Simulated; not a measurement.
# AlIn3N4: the cell at several levels of theory, part 2 of 2

The system is an ordered 8-atom cell of AlIn3N4 on the wurtzite lattice (Cm), a generated structure that needn't be the ground state.

Plane waves. Earlier steps stand in the parts before.

### Step 3. Relaxing with r2SCAN

It starts from the cell of step 2.

The input, input.yaml:

```yaml
crystal:
  lattice:
    - [6.3886725594, -1.7264573226, -0.0280634701]
    - [6.3886725594, 1.7264573226, -0.0280634701]
    - [-2.8279965345, 0.0, 5.2961821177]
  atoms:
    - { symbol: Al, position: [0.9996159113, 0.9996159113, 0.3374020313] }
    - { symbol: In, position: [0.2568526364, 0.2568526364, 0.9251368667] }
    - { symbol: "N", position: [0.8282327917, 0.8282327917, 0.1676330803] }
    - { symbol: "N", position: [0.0618654433, 0.0618654433, 0.7006831077] }
    - { symbol: In, position: [0.5011356289, 0.5011356289, 0.829436692] }
    - { symbol: In, position: [0.743764879, 0.743764879, 0.4091065498] }
    - { symbol: "N", position: [0.3110986375, 0.3110986375, 0.6410976825] }
    - { symbol: "N", position: [0.5474340719, 0.5474340719, 0.2395039897] }
kpoints:
  mp_grid: { grid: [8, 8, 4] }
hamiltonian:
  xc: r2scan
scf:
  occupations: { method: fermi_dirac, width: 0.02 }
relax:
  f_tol: 0.005
  cell: {}
output:
  write_density: true
  write_potential: true
  elf: true
  volumetric_format: npy
```

The run is started by

```bash
> dft run input.yaml --threads 4 --pin off --max-ram 6451MiB --backend cpu --events-out ev --progress --plain --runs-dir out
```

Standard output:

```text
Warning: RAYON_NUM_THREADS=4 ignored (pool sized by the plan → 4); use --threads N
Engine: dft, aarch64-unknown-linux-gnu
Pseudopotentials: kind: paw
Pseudopotential: Al, paw, valence charge 3, recommended cutoff 500 eV (meta_gga), Al.paw
Pseudopotential: In, paw, valence charge 13, recommended cutoff 500 eV (meta_gga), In.paw
Pseudopotential: N, paw, valence charge 5, recommended cutoff 500 eV (meta_gga), N.paw
Functional definition: r2SCAN
  parameter k0 = 0.174
  parameter k1 = 0.065
  parameter a1 = 4.9479
  exchange = r2scan_x(k0 = k0, k1 = k1, a1 = a1)
  correlation = r2scan_c
Crystal: 8 atoms, lattice volume = 116.557 Å³
Basis set: ecut = 500 eV, 2943 PW (Γ), exchange–correlation on 200×200×180 points (64 copies of the dense FFT grid, shifted against one another)
Bands: 39, of which v1, the nominal top of the filled ones, is band 31 counted from 1 (30 counted from 0)
Symmetry: 2 space group operations
Space group: Cm (ITA 8), of the structure as read, at distance tolerance 4.9e-5 Å
k-points: 78 of 256 (time reversal used)
Non-local potential: Al, projectors of the file, l = 0: 2, l = 1: 2, l = 2: 1
Non-local potential: In, projectors of the file, l = 0: 2, l = 1: 2, l = 2: 2, l = 3: 2
Non-local potential: N, projectors of the file, l = 0: 2, l = 1: 2, l = 2: 1
PAW form: soft (Blöchl's): semilocal exchange-correlation on the pseudo side does not see the compensation charge
PAW frozen core: Al, regenerated for the run's functional (the file was generated under x = pbe(κ = 0.804, μ = 0.2195149727645171), c = pbe(β = 0.06672455060314922))
PAW frozen core: In, regenerated for the run's functional (the file was generated under x = pbe(κ = 0.804, μ = 0.2195149727645171), c = pbe(β = 0.06672455060314922))
PAW frozen core: N, regenerated for the run's functional (the file was generated under x = pbe(κ = 0.804, μ = 0.2195149727645171), c = pbe(β = 0.06672455060314922))
PAW one-centre angular grid: Al, 302 points (default); XC on 160 Gauss nodes
PAW one-centre angular grid: In, 590 points (default); XC on 289 of its mesh's 2783 points in the sphere
PAW one-centre angular grid: N, 302 points (default); XC on 160 Gauss nodes
Initial density: superposition of atomic densities (neutral atoms: chi_scale 0, normalization atom), corrected by the library's trained network
Initial wavefunctions: pseudopotential atomic-orbital guess
Functional: x = r2scan, c = r2scan; τ floored in thin density (d = 2e-4 eV/Å³)
SCF iter   1: F=—  HF=-18918.261466 eV  |F-HF|=—  |Δ(HF+E_count)|=         —  Δρ=8.83e-3  dr2=6.26e-2  dr2_τ=3.16e-1  ethr=1.77e-3  ⟨swp⟩=7.1  Hψ=12975  notcnv=0  defer=7
preconditioner: auto → Resta (q_TF=auto, 2.456 Å⁻¹)  ε∞=4.1  [insulator: Δε(μ)=0.641 eV  Ē_g=15.452 eV  σ=0.020 eV  W_gap=1.00  n_scr=34 (ndim 8)  ℏωp=27.1 eV  f_vac=0.002  D(μ)=0.00/eV (n_scr^D=0)  ε∞_Penn≈4.1]
SCF iter   2: F=—  HF=-18918.386592 eV  |F-HF|=—  |Δ(HF+E_count)|=   1.25e-1  Δρ=4.91e-3  dr2=2.03e-2  dr2_τ=8.31e-4  ethr=1.01e-4  ⟨swp⟩=3.0  Hψ=6884  notcnv=0  defer=223
SCF iter   3: F=—  HF=-18918.385100 eV  |F-HF|=—  |Δ(HF+E_count)|=   1.49e-3  Δρ=2.26e-3  dr2=5.16e-3  dr2_τ=1.07e-3  ethr=3.27e-5  ⟨swp⟩=2.8  Hψ=5533  notcnv=0  defer=223
SCF iter   4: F=—  HF=-18918.384172 eV  |F-HF|=—  |Δ(HF+E_count)|=   9.28e-4  Δρ=4.67e-4  dr2=1.89e-4  dr2_τ=2.85e-5  ethr=8.32e-6  ⟨swp⟩=2.0  Hψ=4322  notcnv=0  defer=223
SCF iter   5: F=—  HF=-18918.384220 eV  |F-HF|=—  |Δ(HF+E_count)|=   4.83e-5  Δρ=1.89e-4  dr2=5.84e-5  dr2_τ=6.26e-6  ethr=3.04e-7  ⟨swp⟩=2.0  Hψ=5237  notcnv=0  defer=223
SCF iter   6: F=—  HF=-18918.384116 eV  |F-HF|=—  |Δ(HF+E_count)|=   1.04e-4  Δρ=6.91e-5  dr2=5.45e-6  dr2_τ=4.87e-7  ethr=9.43e-8  ⟨swp⟩=2.0  Hψ=4010  notcnv=0  defer=223
SCF iter   7: F=—  HF=-18918.384118 eV  |F-HF|=—  |Δ(HF+E_count)|=   2.12e-6  Δρ=1.55e-5  dr2=2.52e-7  dr2_τ=1.64e-8  ethr=8.79e-9  ⟨swp⟩=2.1  Hψ=5016  notcnv=0  defer=223
SCF iter   8: F=—  HF=-18918.384118 eV  |F-HF|=—  |Δ(HF+E_count)|=   8.70e-8  Δρ=9.69e-6  dr2=1.28e-7  dr2_τ=1.55e-8  ethr=1.61e-10  ⟨swp⟩=8.8  Hψ=18878  notcnv=0
SCF iter   9: F=-18918.384118 eV  HF=-18918.384118 eV  |F-HF|=7.68e-10  |Δ(HF+E_count)|=   1.59e-8  Δρ=2.21e-6  dr2=6.95e-9  dr2_τ=3.57e-10  ethr=1.61e-10  ⟨swp⟩=8.0  Hψ=17056  notcnv=0
SCF 1 converged in 9 iterations: F = -18918.384118 eV  dr2 = 6.95e-9
relax step   1: F+E_penalty+E_count = -18918.38411835 eV  Δ(F+E_penalty+E_count) = +0.000e0 eV  max|allowed force component| = 7.375e-2 eV/Å  Δτ_max = 0.0000 Å  P = -4.041 GPa  Ω = 116.557 Å³  (9 SCF iters, dr2 threshold 1.00e-7 eV, accepted)
Crystal: 8 atoms, lattice volume = 113.265 Å³
Basis set: ecut = 500 eV, 2873 PW (Γ), exchange–correlation on 200×200×180 points (64 copies of the dense FFT grid, shifted against one another)
Initial density: handed on by an earlier stage of this run
Initial wavefunctions: those handed on with the density
iter 1 solved again at ethr=3.70e-5 eV; its pass at ethr=3.10e-3 eV (dr2=2.29e-2 eV) is discarded
SCF iter   1: F=—  HF=-18918.387264 eV  |F-HF|=—  |Δ(HF+E_count)|=         —  Δρ=4.03e-3  dr2=2.20e-2  dr2_τ=3.36e-2  ethr=3.70e-5  ⟨swp⟩=3.0  Hψ=15320  notcnv=0
preconditioner: auto → Resta (q_TF=auto, 2.468 Å⁻¹)  ε∞=4.1  [insulator: Δε(μ)=0.766 eV  Ē_g=15.564 eV  σ=0.020 eV  W_gap=1.00  n_scr=34 (ndim 8)  ℏωp=27.5 eV  f_vac=0.000  D(μ)=0.00/eV (n_scr^D=0)  ε∞_Penn≈4.1]
SCF iter   2: F=—  HF=-18918.424294 eV  |F-HF|=—  |Δ(HF+E_count)|=   3.70e-2  Δρ=1.53e-3  dr2=3.73e-3  dr2_τ=2.53e-4  ethr=3.55e-5  ⟨swp⟩=3.2  Hψ=6641  notcnv=0
SCF iter   3: F=—  HF=-18918.424000 eV  |F-HF|=—  |Δ(HF+E_count)|=   2.93e-4  Δρ=6.81e-4  dr2=3.48e-4  dr2_τ=3.42e-5  ethr=6.02e-6  ⟨swp⟩=2.0  Hψ=4594  notcnv=0
SCF iter   4: F=—  HF=-18918.423930 eV  |F-HF|=—  |Δ(HF+E_count)|=   7.04e-5  Δρ=3.14e-4  dr2=1.65e-4  dr2_τ=1.46e-5  ethr=5.61e-7  ⟨swp⟩=2.0  Hψ=5460  notcnv=0
SCF iter   5: F=—  HF=-18918.423908 eV  |F-HF|=—  |Δ(HF+E_count)|=   2.17e-5  Δρ=1.13e-4  dr2=2.11e-5  dr2_τ=2.03e-6  ethr=2.65e-7  ⟨swp⟩=2.0  Hψ=3959  notcnv=0
SCF iter   6: F=-18918.423905 eV  HF=-18918.423905 eV  |F-HF|=3.92e-8  |Δ(HF+E_count)|=   3.09e-6  Δρ=2.39e-5  dr2=6.01e-7  dr2_τ=7.13e-8  ethr=1.29e-9  ⟨swp⟩=7.8  Hψ=21772  notcnv=0
SCF 2 converged in 6 iterations: F = -18918.423905 eV  dr2 = 6.01e-7
relax step   2: F+E_penalty+E_count = -18918.42390512 eV  Δ(F+E_penalty+E_count) = -3.979e-2 eV  max|allowed force component| = 1.656e-1 eV/Å  Δτ_max = 0.0105 Å  P = +0.227 GPa  Ω = 113.265 Å³  energy of the carried Pulay correction = +8.506e-4 eV  (6 SCF iters, dr2 threshold 8.00e-7 eV, accepted)
Crystal: 8 atoms, lattice volume = 113.453 Å³
Basis set: ecut = 500 eV, 2875 PW (Γ), exchange–correlation on 200×200×180 points (64 copies of the dense FFT grid, shifted against one another)
iter 1 solved again at ethr=6.97e-7 eV; its pass at ethr=3.10e-3 eV (dr2=4.32e-4 eV) is discarded
SCF iter   1: F=—  HF=-18918.425603 eV  |F-HF|=—  |Δ(HF+E_count)|=         —  Δρ=5.68e-4  dr2=4.89e-4  dr2_τ=2.71e-3  ethr=6.97e-7  ⟨swp⟩=2.9  Hψ=14821  notcnv=0
preconditioner: auto → Resta (q_TF=auto, 2.467 Å⁻¹)  ε∞=4.1  [insulator: Δε(μ)=0.729 eV  Ē_g=15.525 eV  σ=0.020 eV  W_gap=1.00  n_scr=34 (ndim 8)  ℏωp=27.5 eV  f_vac=0.001  D(μ)=0.00/eV (n_scr^D=0)  ε∞_Penn≈4.1]
SCF iter   2: F=—  HF=-18918.425810 eV  |F-HF|=—  |Δ(HF+E_count)|=   2.07e-4  Δρ=2.54e-4  dr2=9.92e-5  dr2_τ=4.65e-6  ethr=6.97e-7  ⟨swp⟩=2.0  Hψ=5401  notcnv=0
SCF iter   3: F=—  HF=-18918.425793 eV  |F-HF|=—  |Δ(HF+E_count)|=   1.68e-5  Δρ=6.79e-5  dr2=4.59e-6  dr2_τ=6.23e-7  ethr=1.60e-7  ⟨swp⟩=2.0  Hψ=3978  notcnv=0
SCF iter   4: F=—  HF=-18918.425794 eV  |F-HF|=—  |Δ(HF+E_count)|=   8.07e-7  Δρ=3.58e-5  dr2=1.61e-6  dr2_τ=2.82e-7  ethr=1.29e-9  ⟨swp⟩=9.7  Hψ=21285  notcnv=0
SCF iter   5: F=-18918.425794 eV  HF=-18918.425794 eV  |F-HF|=8.49e-9  |Δ(HF+E_count)|=   1.80e-7  Δρ=1.06e-5  dr2=1.23e-7  dr2_τ=1.20e-8  ethr=1.29e-9  ⟨swp⟩=9.0  Hψ=19815  notcnv=0
SCF 3 converged in 5 iterations: F = -18918.425794 eV  dr2 = 1.23e-7
relax step   3: F+E_penalty+E_count = -18918.42579375 eV  Δ(F+E_penalty+E_count) = -1.889e-3 eV  max|allowed force component| = 3.584e-2 eV/Å  Δτ_max = 0.0064 Å  P = -0.067 GPa  Ω = 113.453 Å³  energy of the carried Pulay correction = +8.014e-4 eV  (5 SCF iters, dr2 threshold 8.00e-7 eV, accepted)
Crystal: 8 atoms, lattice volume = 113.404 Å³
iter 1 solved again at ethr=7.43e-8 eV; its pass at ethr=3.10e-3 eV (dr2=4.61e-5 eV) is discarded
SCF iter   1: F=—  HF=-18918.425900 eV  |F-HF|=—  |Δ(HF+E_count)|=         —  Δρ=1.62e-4  dr2=5.14e-5  dr2_τ=2.17e-4  ethr=7.43e-8  ⟨swp⟩=3.0  Hψ=14077  notcnv=0
preconditioner: auto → Resta (q_TF=auto, 2.467 Å⁻¹)  ε∞=4.1  [insulator: Δε(μ)=0.734 eV  Ē_g=15.528 eV  σ=0.020 eV  W_gap=1.00  n_scr=34 (ndim 8)  ℏωp=27.5 eV  f_vac=0.001  D(μ)=0.00/eV (n_scr^D=0)  ε∞_Penn≈4.1]
SCF iter   2: F=—  HF=-18918.425917 eV  |F-HF|=—  |Δ(HF+E_count)|=   1.73e-5  Δρ=8.21e-5  dr2=1.10e-5  dr2_τ=2.69e-7  ethr=7.43e-8  ⟨swp⟩=2.4  Hψ=5462  notcnv=0
SCF iter   3: F=—  HF=-18918.425915 eV  |F-HF|=—  |Δ(HF+E_count)|=   2.38e-6  Δρ=2.07e-5  dr2=5.16e-7  dr2_τ=1.09e-7  ethr=1.77e-8  ⟨swp⟩=2.0  Hψ=3978  notcnv=0
SCF iter   4: F=—  HF=-18918.425915 eV  |F-HF|=—  |Δ(HF+E_count)|=   2.51e-8  Δρ=9.31e-6  dr2=1.02e-7  dr2_τ=1.65e-8  ethr=1.30e-10  ⟨swp⟩=9.0  Hψ=19024  notcnv=0
SCF iter   5: F=-18918.425915 eV  HF=-18918.425915 eV  |F-HF|=4.78e-9  |Δ(HF+E_count)|=   3.38e-9  Δρ=3.53e-6  dr2=1.71e-8  dr2_τ=2.03e-9  ethr=1.30e-10  ⟨swp⟩=8.0  Hψ=17034  notcnv=0
SCF 4 converged in 5 iterations: F = -18918.425915 eV  dr2 = 1.71e-8
relax step   4: F+E_penalty+E_count = -18918.42591492 eV  Δ(F+E_penalty+E_count) = -1.212e-4 eV  max|allowed force component| = 4.629e-3 eV/Å  Δτ_max = 0.0019 Å  P = -0.003 GPa  Ω = 113.404 Å³  energy of the carried Pulay correction = +8.144e-4 eV  (5 SCF iters, dr2 threshold 8.03e-8 eV, accepted)
Basis set: ecut = 500 eV, 2873 PW (Γ), exchange–correlation on 192×192×180 points (64 copies of the dense FFT grid, shifted against one another)
Initial wavefunctions: pseudopotential atomic-orbital guess (no wavefunctions were taken with the density)
iter 1 solved again at ethr=4.39e-8 eV; its pass at ethr=3.10e-3 eV (dr2=2.72e-5 eV) is discarded
SCF iter   1: F=—  HF=-18918.425140 eV  |F-HF|=—  |Δ(HF+E_count)|=         —  Δρ=4.44e-5  dr2=2.33e-7  dr2_τ=8.03e-7  ethr=4.39e-8  ⟨swp⟩=3.4  Hψ=22557  notcnv=0
preconditioner: auto → Resta (q_TF=auto, 2.467 Å⁻¹)  ε∞=4.1  [insulator: Δε(μ)=0.733 eV  Ē_g=15.529 eV  σ=0.020 eV  W_gap=1.00  n_scr=34 (ndim 8)  ℏωp=27.5 eV  f_vac=0.001  D(μ)=0.00/eV (n_scr^D=0)  ε∞_Penn≈4.1]
SCF iter   2: F=—  HF=-18918.425129 eV  |F-HF|=—  |Δ(HF+E_count)|=   1.09e-5  Δρ=2.32e-5  dr2=6.48e-8  dr2_τ=6.61e-8  ethr=3.75e-10  ⟨swp⟩=2.0  Hψ=5460  notcnv=0
SCF iter   3: F=—  HF=-18918.425129 eV  |F-HF|=—  |Δ(HF+E_count)|=   1.92e-7  Δρ=3.29e-6  dr2=9.02e-9  dr2_τ=1.93e-9  ethr=1.05e-10  ⟨swp⟩=2.0  Hψ=5460  notcnv=0
SCF iter   4: F=—  HF=-18918.425129 eV  |F-HF|=—  |Δ(HF+E_count)|=   1.12e-9  Δρ=7.31e-7  dr2=4.01e-10  dr2_τ=8.50e-11  ethr=1.45e-11  ⟨swp⟩=2.0  Hψ=5373  notcnv=0
SCF iter   5: F=—  HF=-18918.425129 eV  |F-HF|=—  |Δ(HF+E_count)|=  2.51e-10  Δρ=2.93e-7  dr2=9.59e-11  dr2_τ=1.18e-11  ethr=1.00e-12  ⟨swp⟩=6.1  Hψ=14054  notcnv=0
SCF iter   6: F=-18918.425129 eV  HF=-18918.425129 eV  |F-HF|=1.09e-11  |Δ(HF+E_count)|=  7.28e-12  Δρ=1.21e-7  dr2=1.65e-11  dr2_τ=2.60e-12  ethr=1.00e-12  ⟨swp⟩=6.0  Hψ=13897  notcnv=0
SCF 5 converged in 6 iterations: F = -18918.425129 eV  dr2 = 1.65e-11
relax step   5: F+E_penalty+E_count = -18918.42512903 eV  Δ(F+E_penalty+E_count) = +7.859e-4 eV  max|allowed force component| = 4.539e-3 eV/Å  Δτ_max = 0.0000 Å  P = -0.005 GPa  Ω = 113.404 Å³  stress off target by 1.00e-2 GPa  SCF on the basis re-selected at this cell (its energy is not comparable with the rows above)  (6 SCF iters)
basis re-selected at this cell: Δ(F+E_penalty+E_count) = +7.859e-4 eV, ΔP = -0.002 GPa vs the last step (what re-selecting the basis moved, of the pressure what is left beyond the Pulay correction that the steps carried, after the strain that the cell walked since its last selection, with what the two solves' SCF thresholds leave and, on support functions, any second-order correction that the steps lacked; it is no measure of the basis error at this ecutwfc). The dense FFT grid was sized anew with the basis: this SCF ran on 48×48×45 points, the steps before it on 50×50×45, so part of this shift can come from that change (see relax.cell in the input reference). This SCF's stress stands 1.00e-2 GPa from its target on what of the cell is left free (relax.cell.stress_tol is 5.00e-2 GPa) and its largest allowed force component is 4.54e-3 eV/Å (relax.f_tol is 5.00e-3 eV/Å): within both
SCF converged after 6 iterations
Free energy (F): -18918.425129 eV
Harris-Foulkes:  -18918.425129 eV  (|F-HF|=1.09e-11)
Internal energy: -18918.425129 eV  (E = F + TS)
E sigma→0 (E₀):  -18918.425129 eV
Fermi energy:    9.390247 eV
--- Per-component energies (eV) ---
  E_band       = -25.882076
  E_kinetic    = 1281.136445
  E_local      = -4260.344437  (includes V_loc(G=0)·N_el)
  E_nonlocal   = 1299.706158
  E_hartree    = 1666.802358
  E_xc         = -876.608694
  E_vxc        = -687.104093  (∫ρ·V_xc dr)
  E_paw        = -13551.920881  (= ΣΔE_a)
  E_vpaw       = -1035.359467  (= ΣTr[D̂ρ^β])
  E_aug_tail   = 0.000090  (compensation charges beyond the density's cutoff)
  E_vtau       = 42.478541  (kinetic-family band-sum trace: ∫τ·v_τ [+ j·A + Jᵃ·Aᵃ] dr)
  E_ewald      = -4479.914439
  E_core_change = 2.718271  (= ΣΔE_core)
  E_smearing   = -0.000000  (= −TS)
  E_closure    = 0.000000  (closes the sum)
  Σ components = -18918.425129   (vs F -18918.425129, Δ=0.00e0)
--- Forces (eV/Å), atoms counted from 1 ---
  atom   1  Al    -0.00453378     0.00000000     0.00009701
  atom   2  In     0.00160879     0.00000000     0.00082670
  atom   3  N      0.00148116     0.00000000     0.00032775
  atom   4  N      0.00118454     0.00000000    -0.00063955
  atom   5  In    -0.00141538     0.00000000     0.00010092
  atom   6  In    -0.00268079     0.00000000    -0.00124980
  atom   7  N      0.00060428     0.00000000     0.00030231
  atom   8  N      0.00379594     0.00000000     0.00026420
  max |Σ_I F_I| component: 4.47e-5 eV/Å
--- Stress (GPa, compression-positive) ---
       -0.005503       0.000000      -0.003002
        0.000000      -0.000988       0.000000
       -0.002955       0.000000      -0.008057
  P = ⅓ Tr σ = -0.0048 GPa (-0.048 kbar)
--- Band table (eV; the first three rows and the last of 78) ---
  k-point 0: bands = ["-6.7081", "-6.5877", "-6.2231", "-5.9463", "-4.8099", "-4.7667", "-4.7391", "-4.6776", "-4.6432", "-4.5339", "-4.5300", "-4.4882", "-4.4566", "-4.3424", "-4.2988", "-4.2709", "-3.3913", "-3.2691", "-2.5632", "2.9950", "3.3936", "3.4418", "6.8595", "7.0004", "7.4332", "7.5259", "8.0368", "8.1735", "8.8227", "8.8862", "9.0194", "9.7525", "12.8884", "13.2028", "13.2413", "16.1924", "16.7919", "17.6047", "17.9249"]
  k-point 1: bands = ["-6.6905", "-6.5412", "-6.1976", "-5.9433", "-4.7677", "-4.7445", "-4.7043", "-4.6432", "-4.6431", "-4.5464", "-4.5202", "-4.4656", "-4.4524", "-4.3437", "-4.3394", "-4.3019", "-3.6177", "-3.3156", "-2.7652", "3.3093", "3.6348", "4.2970", "6.5392", "6.8701", "7.0077", "7.6410", "7.7131", "7.7397", "8.0797", "8.6857", "8.8780", "11.0307", "12.7022", "13.5810", "14.1692", "16.1723", "16.3855", "17.3737", "18.1522"]
  k-point 2: bands = ["-6.6719", "-6.5011", "-6.1660", "-5.9362", "-4.7478", "-4.7230", "-4.6665", "-4.6455", "-4.5870", "-4.5309", "-4.4911", "-4.4694", "-4.4059", "-4.3583", "-4.3217", "-4.2207", "-4.1089", "-3.3606", "-2.9045", "3.8736", "4.0503", "5.4366", "5.7461", "6.3379", "6.5723", "6.9212", "7.6937", "7.8218", "8.3280", "8.3998", "8.5614", "12.0762", "12.4409", "14.3589", "14.8501", "15.4918", "16.4726", "17.0305", "17.4969"]
  k-point 77: bands = ["-6.6699", "-6.4974", "-6.2342", "-5.8508", "-4.7807", "-4.7197", "-4.6596", "-4.6338", "-4.5460", "-4.5295", "-4.5124", "-4.4998", "-4.4137", "-4.3407", "-4.3257", "-4.2384", "-4.1406", "-3.2619", "-2.9665", "3.9272", "4.2201", "5.2127", "5.9193", "6.0479", "6.3886", "6.9358", "7.7046", "7.9554", "8.3103", "8.5489", "8.5571", "12.3955", "12.6534", "14.2523", "14.7961", "14.8683", "16.4280", "16.7655", "17.6755"]
--- Relaxed structure (4 steps of the walk, 4 accepted, 1 SCFs on fresh bases) ---
  F+E_penalty+E_count = -18918.42512903 eV   max|allowed force component| = 4.539e-3 eV/Å   (the final SCF, on the basis selected at the relaxed cell)
  cell:  # Å, volume = 113.4036 Å³
    - [6.328983087818502, -1.710812356395462, -0.030993973240103268]
    - [6.328983087818502, 1.710812356395462, -0.030993973240103275]
    - [-2.8042047051164336, -1.0150859280264771e-17, 5.250466711627909]
  atoms:
    - { symbol: Al, position: [0.9995459832648633, 0.9995459832648633, 0.33747930549316735] }
    - { symbol: In, position: [0.2569737940311317, 0.2569737940311317, 0.925200906250135] }
    - { symbol: N, position: [0.8280121538213271, 0.8280121538213271, 0.1676357747632221] }
    - { symbol: N, position: [0.06191530044850985, 0.06191530044850985, 0.7009015520606277] }
    - { symbol: In, position: [0.501281481551247, 0.501281481551247, 0.8296162693377092] }
    - { symbol: In, position: [0.743759088515741, 0.743759088515741, 0.40901259419233127] }
    - { symbol: N, position: [0.31114957535938786, 0.31114957535938786, 0.6411518352717273] }
    - { symbol: N, position: [0.5473626230077924, 0.5473626230077924, 0.2390017626310806] }
```

Wall time 100 s (4 threads of Arm Neoverse V1, shared host); peak memory 0.96 GiB.

Step by step:

| step | energy change (meV/atom) | largest force (eV/Å) | pressure (GPa) | volume (Å³/atom) |
| --- | --- | --- | --- | --- |
| 1 | 0.0 | 0.0738 | -4.04 | 14.570 |
| 2 | -5.0 | 0.1656 | 0.23 | 14.158 |
| 3 | -5.2 | 0.0358 | -0.07 | 14.182 |
| 4 | -5.2 | 0.0046 | 0.00 | 14.175 |
| 5 | -5.1 | 0.0045 | 0.00 | 14.175 |

Step 5 solves the same cell on a plane-wave basis chosen anew, so the energy can jump there without a move.

The table lists every geometry solved, with passes on a fresh basis, whose energies don't compare exactly with the rows above.

|  | before | after | change |
| --- | --- | --- | --- |
| a (Å) | 12.717 | 12.596 | -0.95 % |
| b (Å) | 3.453 | 3.422 | -0.91 % |
| c (Å) | 6.004 | 5.952 | -0.86 % |
| β (°) | 117.845 | 117.862 | +0.01 % |
| volume (Å³/atom) | 14.570 | 14.175 | -2.71 % |
| shortest distance (Å) | 1.927 | 1.910 | -0.88 % |
| space group | Cm | Cm | same |

### Step 4. Results

What follows sums up all 2 parts.

| level | a (Å) | b (Å) | c (Å) | β (°) | volume (Å³/atom) | space group | SCF geometries |
| --- | --- | --- | --- | --- | --- | --- | --- |
| PBE | 12.717 | 3.453 | 6.004 | 117.845 | 14.570 | Cm | 11 |
| r2SCAN | 12.596 | 3.422 | 5.952 | 117.862 | 14.175 | Cm | 5 |

**Reading.** From the start to the first minimum the volume moved by +25.6 %. The volume runs from r2SCAN (least) to PBE (most), a spread of 2.8 %, or 0.9 % in length if all axes shared it alike. The meshes differ: PBE 8×8×6, r2SCAN 8×8×4.
